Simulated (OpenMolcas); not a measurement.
# Dy³⁺ in Cs2NaYF6: CASSCF levels and susceptibility, part 2 of 2

Aim: the ligand-field states of Dy³⁺ in this surrounding, its lowest levels with spin-orbit coupling and its magnetic susceptibility.

OpenMolcas 26.06; ANO-RCC-VDZP, DKH2, active space 9 electrons in 7 orbitals (4f), orbitals: highest spin of each parity. Surroundings: its 6 nearest fluoride ions at 2.178 Å, on the cation site of Cs2NaYF6 (a = 9.075 Å). The rest of the host is ab initio model potentials to 7.6 Å and point charges beyond; the distance is set by hand, nothing relaxes, and no local charge compensation is placed. Ligand basis ANO-RCC-VDZP.

### Step 6. State interaction with spin-orbit coupling

a.inp reads:

```
&RASSI
NrOfJobIphs=3 21 108 41
1 2 3 4 5 6 7 8 9 10 11 12 13 14 15 16 17 18 19 20 21
1 2 3 4 5 6 7 8 9 10 11 12 13 14 15 16 17 18 19 20 21 22 23 24 25 26 27
28 29 30 31 32 33 34 35 36 37 38 39 40 41 42 43 44 45 46 47 48 49 50 51
52 53 54 55 56 57 58 59 60 61 62 63 64 65 66 67 68 69 70 71 72 73 74 75
76 77 78 79 80 81 82 83 84 85 86 87 88 89 90 91 92 93 94 95 96 97 98 99
100 101 102 103 104 105 106 107 108
1 2 3 4 5 6 7 8 9 10 11 12 13 14 15 16 17 18 19 20 21 22 23 24 25 26 27
28 29 30 31 32 33 34 35 36 37 38 39 40 41
IphNames
JOB001
JOB002
JOB003
EJob
SpinOrbit
DIPRint=1.0
SOCoupling=1000.0
Subsets=2
Property=9
'ANGMOM' 1 'ANGMOM' 2 'ANGMOM' 3 'MLTPL  1' 1 'MLTPL  1' 2 'MLTPL  1' 3
'AMFI' 1 'AMFI' 2 'AMFI' 3
SOProperty=3
'ANGMOM' 1 'ANGMOM' 2 'ANGMOM' 3
```

Run with:

```bash
OMP_NUM_THREADS=1 MOLCAS_MEM=2457 MOLCAS_PROJECT=a pymolcas a.inp > a.log
```

What it wrote:

```text
SPIN-FREE ENERGIES:
  (Shifted by EMIN (a.u.) =     -12745.0669740670)

 SF State       Relative EMIN(au)   Rel lowest level(eV)    D:o, cm**(-1)

     1             0.0000000000        0.0000000000              0.0000
     2             0.0000000000        0.0000000000              0.0000
     3             0.0000000000        0.0000000000              0.0000
     4             0.0019923008        0.0542132667            437.2595
     5             0.0019923008        0.0542132667            437.2595
     6             0.0019923008        0.0542132667            437.2595
     7             0.0033563816        0.0913317951            736.6406
     8             0.0033563816        0.0913317951            736.6406
     9             0.0037431417        0.1018560756            821.5247
    10             0.0037431417        0.1018560756            821.5247
    11             0.0037431417        0.1018560756            821.5247
    12             0.0352330352        0.9587397306           7732.7574
    13             0.0352330352        0.9587397306           7732.7574
    14             0.0352330352        0.9587397306           7732.7574
    15             0.0365397805        0.9942980819           8019.5549
    16             0.0365397805        0.9942980819           8019.5549
    17             0.0365397805        0.9942980819           8019.5549
    18             0.0375891170        1.0228519804           8249.8576
    22             0.1130128607        3.0752366035          24803.4559
    23             0.1130128607        3.0752366035          24803.4559
    24             0.1130436434        3.0760742430          24810.2120
    25             0.1130436434        3.0760742430          24810.2120
    26             0.1130436434        3.0760742430          24810.2120
    27             0.1134403028        3.0868678959          24897.2686
    28             0.1134403028        3.0868678959          24897.2686
    29             0.1134403028        3.0868678959          24897.2686
    30             0.1134921227        3.0882779879          24908.6418
    31             0.1135472239        3.0897773679          24920.7351
    32             0.1135472239        3.0897773679          24920.7351
    33             0.1135472239        3.0897773679          24920.7351
    34             0.1142804154        3.1097285237          25081.6520
    35             0.1142804154        3.1097285237          25081.6520
    36             0.1142804154        3.1097285237          25081.6520
    37             0.1147444823        3.1223564276          25183.5030
    38             0.1147444823        3.1223564276          25183.5030
    39             0.1147444823        3.1223564276          25183.5030
    40             0.1153766910        3.1395597024          25322.2567
    41             0.1158835602        3.1533523157          25433.5017
    42             0.1158835602        3.1533523157          25433.5017
    43             0.1158835602        3.1533523157          25433.5017
Eigenvalues of complex Hamiltonian:
   -----------------------------------
  (Shifted by EMIN (a.u.) =     -12745.0669740670)

 SO State       Relative EMIN(au)   Rel lowest level(eV)    D:o, cm**(-1)

     1            -0.0282444354        0.0000000000              0.0000
     2            -0.0282444354        0.0000000000              0.0000
     3            -0.0280226487        0.0060351248             48.6766
     4            -0.0280226487        0.0060351248             48.6766
     5            -0.0280226486        0.0060351277             48.6766
     6            -0.0280226486        0.0060351277             48.6766
     7            -0.0271984156        0.0284636502            229.5748
     8            -0.0271984156        0.0284636502            229.5748
     9            -0.0260523110        0.0596507438            481.1157
    10            -0.0260523110        0.0596507438            481.1157
    11            -0.0260523111        0.0596507431            481.1157
    12            -0.0260523111        0.0596507431            481.1157
    13            -0.0255780106        0.0725571164            585.2126
    14            -0.0255780106        0.0725571164            585.2126
    15            -0.0255780106        0.0725571166            585.2126
    16            -0.0255780106        0.0725571166            585.2126
    17            -0.0111951273        0.4639353091           3741.8906
    18            -0.0111951273        0.4639353091           3741.8906
    19            -0.0111951272        0.4639353119           3741.8906
    20            -0.0111951272        0.4639353119           3741.8906
    21            -0.0111400415        0.4654342714           3753.9806
    22            -0.0111400415        0.4654342714           3753.9806
    23            -0.0107252061        0.4767225153           3845.0264
    24            -0.0107252061        0.4767225153           3845.0264
    25            -0.0105256552        0.4821525731           3888.8228
    26            -0.0105256552        0.4821525743           3888.8228
    27            -0.0105256552        0.4821525731           3888.8228
    28            -0.0105256552        0.4821525743           3888.8228
    29            -0.0102446005        0.4898004613           3950.5071
    30            -0.0102446005        0.4898004613           3950.5071
    31             0.0006362944        0.7858846956           6338.5875
    32             0.0006362944        0.7858846956           6338.5875
    33             0.0006413468        0.7860221780           6339.6964
    34             0.0006413468        0.7860221780           6339.6964
    35             0.0006413469        0.7860221800           6339.6964
    36             0.0006413469        0.7860221800           6339.6964
    37             0.0007181509        0.7881121240           6356.5530
    38             0.0007181509        0.7881121240           6356.5530
    39             0.0010100117        0.7960540618           6420.6090
    40             0.0010100117        0.7960540618           6420.6090
    41             0.0010100118        0.7960540627           6420.6090
Weights of the five most important spin-orbit-free states for each spin-orbit state.

 SO State  Total energy (au)           Spin-free states, spin, and weights
 -------------------------------------------------------------------------------------------------------
    1        -0.028244       1 2.5  0.2142    2 2.5  0.2142    3 2.5  0.2142    4 2.5  0.0989    5 2.5  0.0989
    2        -0.028244       1 2.5  0.2142    2 2.5  0.2142    3 2.5  0.2142    4 2.5  0.0989    5 2.5  0.0989
    3        -0.028023       1 2.5  0.2264    2 2.5  0.1952    4 2.5  0.1914    3 2.5  0.1398    5 2.5  0.1338
    4        -0.028023       1 2.5  0.2265    2 2.5  0.1952    4 2.5  0.1914    3 2.5  0.1398    5 2.5  0.1337
    5        -0.028023       3 2.5  0.2345    6 2.5  0.2064    2 2.5  0.1791    1 2.5  0.1479    5 2.5  0.1036
    6        -0.028023       3 2.5  0.2345    6 2.5  0.2064    2 2.5  0.1791    1 2.5  0.1479    5 2.5  0.1037
    7        -0.027198       3 2.5  0.1679    2 2.5  0.1679    1 2.5  0.1679    7 2.5  0.1375    8 2.5  0.1375
    8        -0.027198       3 2.5  0.1679    2 2.5  0.1679    1 2.5  0.1679    7 2.5  0.1375    8 2.5  0.1375
    9        -0.026052       8 2.5  0.1942    6 2.5  0.1779   11 2.5  0.1658    5 2.5  0.1146   10 2.5  0.1080
   10        -0.026052       8 2.5  0.1942    6 2.5  0.1779   11 2.5  0.1658    5 2.5  0.1146   10 2.5  0.1080
   11        -0.026052       7 2.5  0.1942    9 2.5  0.1788    4 2.5  0.1695    5 2.5  0.1315   10 2.5  0.0820
   12        -0.026052       7 2.5  0.1942    9 2.5  0.1788    4 2.5  0.1695    5 2.5  0.1315   10 2.5  0.0820
```

Time for these steps: 1.8 min (1 thread of Arm Neoverse V1, shared host).

Spin-free states, with their symmetry labels:

```csv
state,degeneracy,E (cm-1),free-ion L (%)
6T1,3,0,H (100)
6T2,3,437,H (100)
6E,2,737,H (100)
6T1,3,822,H (99)
6T1,3,7733,F (99)
6T2,3,8020,F (100)
6A2,1,8250,F (100)
4E,2,24803,I (97)
4T2,3,24810,I (79)
4T2,3,24897,I (56)
4A2,1,24909,I (94)
4T1,3,24921,F (37)
4T1,3,25082,M (60)
4T2,3,25184,F (42)
4A1,1,25322,I (82)
4T1,3,25434,I (54)
4T2,3,25486,I (50)
4E,2,25595,M (99)
4T1,3,25624,M (86)
4A1,1,25644,M (85)
4A2,1,25695,M (78)
4T1,3,25763,M (93)
4T2,3,25786,M (90)
4A2,1,26085,F (77)
```

With spin-orbit coupling:

```tsv
E (cm-1)	Degeneracy	Label	2S+1	J	abs mJ (%)	g
0.0	2	Γ6	6	7.50	1/2 (51)	6.61 6.61 6.61
48.7	4	Γ8	6	7.50	3/2 (32)	
229.6	2	Γ7	6	7.49	13/2 (40)	7.52 7.52 7.52
481.1	4	Γ8	6	7.49	7/2 (40)	
585.2	4	Γ8	6	7.49	9/2 (39)	
3742	4	Γ8	6	6.50	1/2 (42)	
3754	2	Γ7	6	6.50	3/2 (51)	3.68 3.68 3.68
3845	2	Γ7	6	6.49	5/2 (49)	2.82 2.82 2.82
3889	4	Γ8	6	6.49	7/2 (35)	
3951	2	Γ6	6	6.50	9/2 (69)	6.19 6.19 6.19
6339	2	Γ6	6	5.50	7/2 (73)	4.22 4.22 4.22
6340	4	Γ8	6	5.49	9/2 (38)	
6357	2	Γ7	6	5.51	3/2 (46)	4.41 4.41 4.41
6421	4	Γ8	6	5.49	1/2 (42)	
8254	4	Γ8	6	4.50	5/2 (47)	
8302	4	Γ8	6	4.51	3/2 (47)	
8440	2	Γ6	6	4.50	1/2 (58)	4.03 4.03 4.03
9790	4	Γ8	6	3.56	3/2 (36)	
9818	2	Γ7	6	3.53	5/2 (73)	1.85 1.85 1.85
9923	2	Γ6	6	3.81	1/2 (53)	2.42 2.42 2.42
10046	4	Γ8	6	5.50	1/2 (43)	
10098	2	Γ7	6	5.48	3/2 (45)	5.19 5.19 5.19
10279	4	Γ8	6	5.45	9/2 (39)	
10374	2	Γ6	6	5.27	7/2 (68)	4.91 4.91 4.91
```

The table of states holds 24 of 69 computed; the rest, higher up, is left out. Principal g values are given for doublets only; a zero marks a field direction without first-order Zeeman splitting.

Powder χT (cm³ K/mol): 4.65 at 2 K, 5.47 at 5 K, 6.84 at 10 K, 9.25 at 20 K, 12.03 at 50 K, 12.89 at 100 K, 13.22 at 150 K, 13.43 at 200 K, 13.57 at 250 K, 13.67 at 300 K.

The orbitals of the open shell are 99 to 100 % metal; the Mulliken charge of the metal is +2.36 e.

Stevens parameters of the J = 15/2 multiplet, 585 cm⁻¹ wide (cm⁻¹): B40 = -1.693e-02, B44 = -8.476e-02, B60 = 2.335e-05, B64 = -4.915e-04.

### Step 7. Outcome

The summary covers parts 1 to 2.

```
                                            quantity                            value
                                              method                           CASSCF
                              spin-free ground state  6T1, 3-fold in its orbital part
first state of the same spin within the active space                  6T2 at 437 cm⁻¹
                                        lowest level  2-fold Γ6, g = 6.61, 6.61, 6.61
                                          next level                        48.7 cm⁻¹
                                         χT at 300 K                  13.67 cm³ K/mol
                           effective moment at 300 K                         10.46 μB
```

What this shows: The spin-free ground state (6T1) comes to 100 % from free-ion H terms and keeps the highest spin of the shell. The quartets, doublets rest on orbitals optimised for another spin in at least one step, which raises them against the optimised states. Not all states of the active space went into the spin-orbit step. High states of lower spin are left out of the spin-orbit mixing, and CASSCF puts spin-flip levels too high. 
